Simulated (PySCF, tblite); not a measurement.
# C5H11GeNO: geometry, infrared bands and NMR shifts

Wanted: the infrared bands and NMR shifts of C5H11GeNO (`C=CC[NH][GeH2][C](C)=O`), by calculation.

Computed with tblite 0.8.0 and PySCF 2.14.0, with density-fitted response routines of our own, on a single molecule in the gas phase. Atoms count from 0, in the outputs and in this text.

## (1) The starting structure

19 atoms, charge 0, multiplicity 1; geometry from: force field or distance geometry start.

Bonds of the start (Å): C0–C1 1.30, C1–C2 1.50, C2–N3 1.45, N3–Ge4 1.86, Ge4–C5 1.92, C5–C6 1.49, C5–O7 1.24, C0–H8 1.07, C0–H9 1.11, C1–H10 1.09, C2–H11 1.10, C2–H12 1.11, N3–H13 1.04, Ge4–H14 1.57, Ge4–H15 1.55, C6–H16 1.12, C6–H17 1.11, C6–H18 1.11.

## (2) Relaxing the molecule with GFN2-xTB

The job: settings as JSON, then the geometry in Å.

```
{"job": {"kind": "relax", "xc": "GFN2-xTB", "basis": "xTB"}, "charge": 0, "multiplicity": 1}
C     -3.324700     0.661700     0.409700
C     -2.986400    -0.468500    -0.144700
C     -1.588100    -0.855400    -0.519700
N     -0.760300     0.284500    -0.179200
Ge     1.023800    -0.006200    -0.599600
C      2.196200     0.601700     0.791700
C      3.618300     0.146600     0.726700
O      1.798300     1.342400     1.704300
H     -2.687000     1.481900     0.659400
H     -4.402800     0.794900     0.645100
H     -3.759100    -1.219200    -0.330000
H     -1.552200    -1.057500    -1.601800
H     -1.355600    -1.772800     0.053000
H     -0.884700     0.572400     0.817500
H      1.371600     0.807500    -1.897500
H      1.345400    -1.483600    -0.917500
H      3.913200     0.116700    -0.351300
H      3.755300    -0.847700     1.197100
H      4.269100     0.909800     1.209100
```

Launch:

```
OMP_NUM_THREADS=1 python probes_run.py task.json out
```

The driver reads the jobs from task.json and runs them one after another.

Standard output:

```text
step      E/eV     max force
  0    -684.19295    3.013
  1    -684.34856    3.033
  2    -684.45869    0.698
  3    -684.49646    0.817
  4    -684.53090    0.593
  5    -684.55153    0.376
  6    -684.56797    0.270
  7    -684.57825    0.302
  8    -684.59012    0.279
  9    -684.59734    0.244
 10    -684.60254    0.155
 11    -684.60667    0.142
 12    -684.61047    0.142
 13    -684.61339    0.151
 14    -684.61549    0.094
 15    -684.61732    0.111
 16    -684.61949    0.111
 17    -684.62214    0.163
 18    -684.62494    0.147
 19    -684.62745    0.128
 20    -684.62953    0.112
 21    -684.63146    0.133
 22    -684.63345    0.147
 23    -684.63525    0.096
 24    -684.63665    0.082
 25    -684.63770    0.068
 26    -684.63854    0.077
 27    -684.63936    0.071
 28    -684.64029    0.082
 29    -684.64150    0.098
 30    -684.64313    0.139
 31    -684.64513    0.131
 32    -684.64714    0.118
 33    -684.64890    0.107
 34    -684.65058    0.100
 35    -684.65256    0.137
 36    -684.65513    0.144
 37    -684.65811    0.147
 38    -684.66095    0.135
 39    -684.66342    0.126
 40    -684.66558    0.119
 41    -684.66754    0.117
 42    -684.66926    0.095
 43    -684.67048    0.117
 44    -684.67125    0.102
 45    -684.67211    0.081
 46    -684.67320    0.071
 47    -684.67512    0.140
 48    -684.67671    0.172
 49    -684.67887    0.153
 50    -684.68049    0.097
 51    -684.68188    0.087
 52    -684.68311    0.101
 53    -684.68435    0.100
 54    -684.68542    0.077
 55    -684.68628    0.068
 56    -684.68710    0.083
 57    -684.68797    0.110
 58    -684.68880    0.102
 59    -684.68938    0.056
 60    -684.68976    0.054
 61    -684.69012    0.055
 62    -684.69062    0.060
 63    -684.69118    0.047
 64    -684.69153    0.041
 65    -684.69184    0.039
 66    -684.69214    0.058
 67    -684.69247    0.062
 68    -684.69275    0.042
 69    -684.69300    0.036
 70    -684.69329    0.045
 71    -684.69375    0.074
 72    -684.69440    0.088
 73    -684.69509    0.063
 74    -684.69558    0.050
 75    -684.69595    0.045
 76    -684.69637    0.067
 77    -684.69686    0.069
 78    -684.69737    0.054
 79    -684.69786    0.063
 80    -684.69845    0.069
 81    -684.69932    0.110
 82    -684.70048    0.114
 83    -684.70174    0.123
 84    -684.70278    0.144
 85    -684.70359    0.136
 86    -684.70469    0.117
 87    -684.70598    0.074
 88    -684.70661    0.055
 89    -684.70705    0.047
 90    -684.70745    0.047
 91    -684.70802    0.050
 92    -684.70867    0.057
 93    -684.70928    0.057
 94    -684.70985    0.069
 95    -684.71034    0.050
 96    -684.71076    0.048
 97    -684.71112    0.050
 98    -684.71143    0.046
 99    -684.71168    0.035
100    -684.71183    0.023
101    -684.71194    0.018
102    -684.71205    0.024
103    -684.71219    0.023
104    -684.71233    0.032
105    -684.71247    0.035
106    -684.71260    0.024
107    -684.71275    0.041
108    -684.71289    0.021
109    -684.71299    0.037
110    -684.71307    0.027
111    -684.71314    0.026
112    -684.71324    0.029
113    -684.71335    0.030
114    -684.71352    0.026
115    -684.71368    0.028
116    -684.71384    0.030
117    -684.71399    0.039
118    -684.71414    0.034
119    -684.71429    0.033
120    -684.71447    0.025
121    -684.71464    0.029
122    -684.71482    0.031
123    -684.71505    0.032
124    -684.71531    0.032
125    -684.71557    0.033
126    -684.71571    0.126
127    -684.71603    0.035
128    -684.71632    0.029
129    -684.71665    0.050
130    -684.71679    0.041
131    -684.71696    0.025
132    -684.71703    0.025
133    -684.71714    0.021
134    -684.71725    0.024
135    -684.71739    0.030
136    -684.71753    0.027
137    -684.71765    0.017
138    -684.71772    0.019
139    -684.71777    0.016
140    -684.71781    0.013
141    -684.71784    0.010
```

The steps of the relaxation: (not every step is listed)

```tsv
step	energy from step 0 (eV)	largest force (eV/Å)
0	0.0000	3.0129
1	-0.1556	3.0333
2	-0.2657	0.6981
3	-0.3035	0.8167
4	-0.3379	0.5925
5	-0.3586	0.3758
6	-0.3750	0.2697
7	-0.3853	0.3020
8	-0.3972	0.2788
20	-0.4366	0.1120
32	-0.4542	0.1184
44	-0.4783	0.1020
56	-0.4941	0.0828
68	-0.4998	0.0424
80	-0.5055	0.0694
92	-0.5157	0.0569
104	-0.5194	0.0318
116	-0.5209	0.0300
128	-0.5234	0.0295
136	-0.5246	0.0275
137	-0.5247	0.0173
138	-0.5248	0.0194
139	-0.5248	0.0159
140	-0.5249	0.0129
141	-0.5249	0.0100
```

Close pairs (by a distance rule), those that changed most:

```tsv
bond	before (Å)	after (Å)	change (Å)
Ge4–C5	1.918	2.013	+0.095
N3–Ge4	1.856	1.790	-0.066
Ge4–H14	1.571	1.514	-0.057
C5–O7	1.241	1.203	-0.038
C0–H9	1.112	1.076	-0.035
N3–H13	1.045	1.010	-0.035
C6–H16	1.118	1.089	-0.029
C6–H18	1.113	1.088	-0.025
```

The final coordinates are the input of the step that follows.

## (3) Infrared spectrum with GFN2-xTB

The job: settings as JSON, then the geometry in Å.

```
{"job": {"kind": "ir", "xc": "GFN2-xTB", "basis": "xTB"}, "charge": 0, "multiplicity": 1}
C     -3.058281     0.956661     0.385263
C     -3.029334    -0.196935    -0.253495
C     -1.793970    -1.009683    -0.517943
N     -0.615810    -0.492476     0.140943
Ge     1.055002    -0.470926    -0.501871
C      2.123827     0.535084     0.876169
C      3.598468     0.644808     0.645109
O      1.564205     0.999831     1.834500
H     -2.160066     1.412347     0.765545
H     -3.977368     1.493051     0.547082
H     -3.938100    -0.641265    -0.639414
H     -1.598355    -1.009616    -1.597361
H     -2.000601    -2.054381    -0.233066
H     -0.722248    -0.462464     1.144682
H      0.990611     0.194562    -1.859838
H      1.682870    -1.840103    -0.789664
H      3.775017     1.005857    -0.366689
H      4.024104    -0.355433     0.718180
H      4.070226     1.300332     1.374179
```

Standard output:

```text
mode    cm-1     km/mol
  1      23.8      4.92
  2      32.6      0.30
  3      39.4      0.07
  4      63.4      1.84
  5     104.5      0.98
  6     127.7      0.63
  7     205.6      3.36
  8     236.6      1.46
  9     260.0      4.46
 10     305.7     29.17
 11     340.7     27.77
 12     402.2     77.08
 13     491.0     50.98
 14     519.0     60.05
 15     556.2     21.84
 16     561.3     57.84
 17     587.4     12.21
 18     653.4    224.83
 19     708.3     80.57
 20     856.2    220.62
 21     895.5     12.58
 22     937.6      4.50
 23     950.8      1.90
 24     959.5     10.14
 25     974.8      3.82
 26    1014.6     27.29
 27    1030.6     41.66
 28    1110.9     97.90
 29    1151.9     55.06
 30    1165.6     19.30
 31    1285.4      6.51
 32    1302.7      8.96
 33    1345.6     53.22
 34    1353.9     30.55
 35    1402.1      0.40
 36    1438.8     12.97
 37    1441.7     15.99
 38    1460.2      4.16
 39    1718.5     15.06
 40    1741.3    623.84
 41    1756.2    123.08
 42    1899.3    425.26
 43    2821.8     85.89
 44    2909.0     39.28
 45    3003.5      8.31
 46    3012.6      3.92
 47    3031.4     23.97
 48    3049.1     50.31
 49    3108.9     16.00
 50    3134.2     44.46
 51    3418.8      2.31
```

The strongest bands and the atoms that carry them (share of the mass-weighted mode):

```tsv
cm⁻¹	km/mol	atoms
653	224.8	H14 30 %, H15 26 %
708	80.6	N3 42 %, H14 12 %
856	220.6	H14 51 %, H15 43 %
1111	97.9	C5 45 %, H18 27 %, C6 20 %
1741	623.8	H15 48 %, C5 30 %, O7 19 %
1756	123.1	H15 49 %, C5 29 %, O7 20 %
1899	425.3	H14 97 %
2822	85.9	H12 90 %
```

## (4) Nuclear shieldings: PBE0/pcSseg-1

Same as in step 3 but for these lines:

```diff
@@ -1,2 +1,2 @@
-{"job": {"kind": "ir", "xc": "GFN2-xTB", "basis": "xTB"}, "charge": 0, "multiplicity": 1}
+{"job": {"kind": "nmr", "xc": "PBE0", "basis": "pcSseg-1"}, "charge": 0, "multiplicity": 1}
 C     -3.058281     0.956661     0.385263
```

Method: GIAO PBE0/pcSseg-1 NMR shielding, non-relativistic, gas phase.

Standard output:

```text
coarse grid: 70808 points
cycle   1  E = -2402.9958087323  dE =  2.912e-01  |g| = 1.191e+00  |ddm| = 3.987e+00
cycle   2  E = -2402.3940662644  dE =  6.017e-01  |g| = 2.074e+00  |ddm| = 2.516e+00
cycle   3  E = -2403.1533137544  dE = -7.592e-01  |g| = 4.335e-01  |ddm| = 2.146e+00
cycle   4  E = -2403.1860874138  dE = -3.277e-02  |g| = 1.067e-01  |ddm| = 3.345e-01
cycle   5  E = -2403.1876054303  dE = -1.518e-03  |g| = 3.293e-02  |ddm| = 9.612e-02
cycle   6  E = -2403.1878318435  dE = -2.264e-04  |g| = 1.111e-02  |ddm| = 3.629e-02
cycle   7  E = -2403.1878563106  dE = -2.447e-05  |g| = 2.461e-03  |ddm| = 1.118e-02
cycle   8  E = -2403.1878575001  dE = -1.189e-06  |g| = 7.338e-04  |ddm| = 2.546e-03
final grid: 150376 points
cycle   9  E = -2403.1878571916  dE =  1.329e-07  |g| = 1.235e-03  |ddm| = 2.604e-03
cycle  10  E = -2403.1878564585  dE =  7.331e-07  |g| = 2.314e-03  |ddm| = 2.673e-03
cycle  11  E = -2403.1878574924  dE = -1.034e-06  |g| = 2.405e-04  |ddm| = 1.730e-03
cycle  12  E = -2403.1878575051  dE = -1.269e-08  |g| = 3.306e-05  |ddm| = 1.709e-04
cycle  13  E = -2403.1878575053  dE = -2.378e-10  |g| = 6.528e-06  |ddm| = 3.154e-05
converged SCF energy = -2403.1878575053

GIAO shielding tensors (ppm)
atom      isotropic    diamagn.    paramagn.     s11        s22        s33       span
  0 C       67.175     255.362    -188.187    -48.961     70.964    179.521    228.482
  1 C       40.051     257.335    -217.284    -79.604     49.526    150.229    229.833
  2 C      136.939     242.550    -105.611    119.178    131.398    160.241     41.064
  3 N      258.946     330.780     -71.834    219.077    243.725    314.036     94.960
  4 Ge    1476.625    2759.126   -1282.502   1327.979   1407.861   1694.034    366.055
  5 C      -48.296     254.285    -302.582   -129.237   -106.581     90.929    220.167
  6 C      146.395     253.373    -106.978    112.471    133.847    192.868     80.398
  7 O     -472.640     404.642    -877.283  -1264.665   -480.597    327.341   1592.006
  8 H       25.771      34.395      -8.624     23.106     23.592     30.615      7.509
  9 H       26.173      27.353      -1.180     23.909     25.419     29.189      5.281
 10 H       25.531      28.343      -2.813     23.976     25.107     27.509      3.533
 11 H       28.327      31.006      -2.679     22.601     28.622     33.758     11.157
 12 H       27.882      29.362      -1.479     21.641     27.048     34.958     13.317
 13 H       32.047      38.285      -6.238     21.665     31.259     43.216     21.550
 14 H       26.771      31.633      -4.863     19.833     23.410     37.069     17.236
 15 H       26.265      30.830      -4.565     19.228     22.384     37.184     17.956
 16 H       29.090      29.474      -0.384     26.152     29.908     31.211      5.059
 17 H       29.190      28.490       0.700     26.335     29.164     32.072      5.737
 18 H       29.333      27.058       2.275     26.385     26.894     34.719      8.334
```

It took 40 s on 1 thread of Arm Neoverse V1, shared host; peak memory 0.89 GiB.

The references, computed at this level on geometries of the same kind, shield at (ppm): 1H TMS 31.72, 13C TMS 186.9, 15N NH3 267.7, 17O H2O 336.1, 73Ge GeMe4 1331. Their shielding less the atom's gives the shift. The references are single molecules in the gas phase, so shifts against H2O, NH3, PH3, H3PO4 or CFCl3 are not on the usual liquid scales and can be off by tens of ppm. Atoms listed in one row are averaged.

```tsv
atoms	environment	σ (ppm)	δ (ppm)
C5	carbonyl carbon	-48.3	235.2
C1	alkene CH	40.1	146.9
C0	terminal =CH2 carbon	67.2	119.8
C2	allylic sp3 CH2 bonded to N	136.9	50.0
C6	methyl carbon α to a carbonyl	146.4	40.5
H10	hydrogen on an alkene CH	25.53	6.19
H8	hydrogen on a terminal =CH2 carbon	25.77	5.95
H9	hydrogen on a terminal =CH2 carbon	26.17	5.54
H14, H15	hydrogen on a germanium bonded to C, N	26.52	5.20
H11, H12	hydrogen on an allylic sp3 CH2 bonded to N	28.10	3.61
H16, H17, H18	hydrogen on a methyl carbon α to a carbonyl	29.20	2.51
H13	hydrogen on a nitrogen bonded to C, Ge	32.05	-0.33
N3	nitrogen bonded to C, Ge, H	258.9	8.8
Ge4	germanium bonded to C, N, 2 H	1477	-146
O7	carbonyl oxygen	-472.6	808.7
```

Charges from the same density, by scheme (e):

```tsv
atoms	Mulliken	IAO	Hirshfeld	ESP fit
C0	-0.13	-0.33	-0.11	-0.37
C1	-0.29	-0.15	-0.05	-0.19
C2	0.09	-0.14	-0.02	0.09
N3	-0.77	-0.64	-0.24	-0.43
Ge4	0.61	0.67	0.35	0.08
C5	-0.06	0.20	0.10	0.58
C6	-0.24	-0.47	-0.13	-0.49
O7	-0.33	-0.38	-0.22	-0.46
```

Mayer bond orders: C0–C1 1.99, C1–C2 1.03, C2–N3 0.96, N3–Ge4 0.93, Ge4–C5 0.80, C5–C6 0.98, C5–O7 1.97.

## (5) What came out

| quantity | value |
| --- | --- |
| strongest single infrared mode (GFN2-xTB) | 1741 cm⁻¹, 624 km/mol |
| zero-point energy (GFN2-xTB) | 89.9 kcal/mol |
| 13C shifts against TMS (PBE0/pcSseg-1) | 235.2, 146.9, 119.8, 50.0, 40.5 ppm |
| 1H shifts against TMS (PBE0/pcSseg-1, means over atoms taken as alike) | 6.19, 5.95, 5.54, 5.20, 3.61, 2.51, -0.33 ppm |
| 15N shifts against NH3 (PBE0/pcSseg-1) | 8.8 ppm |
| 73Ge shifts against GeMe4 (PBE0/pcSseg-1) | -146 ppm |
| 17O shifts against H2O (PBE0/pcSseg-1) | 808.7 ppm |

**Reading.** Relaxing lowered the energy by 0.525 eV in 141 steps; the close pair that moved most is Ge4–C5, from 1.918 to 2.013 Å. No mode is imaginary among the 51: a minimum at this level. The strongest single mode, at 1741 cm⁻¹, moves mainly H15 and C5. GFN2-xTB is a fitted tight-binding method: band positions and strengths are rough. Its intensities can rank the bands wrongly. The most deshielded hydrogen is H10 (hydrogen on an alkene CH), at 6.19 ppm: a vinylic proton, deshielded by the sp2 carbon and the C=C anisotropy. At PBE0/pcSseg-1: The largest span, 1592 ppm, is at O7, where the paramagnetic term is -877 ppm. Spin-orbit coupling is left out, which matters for shieldings and couplings at and beside the heavy atoms.
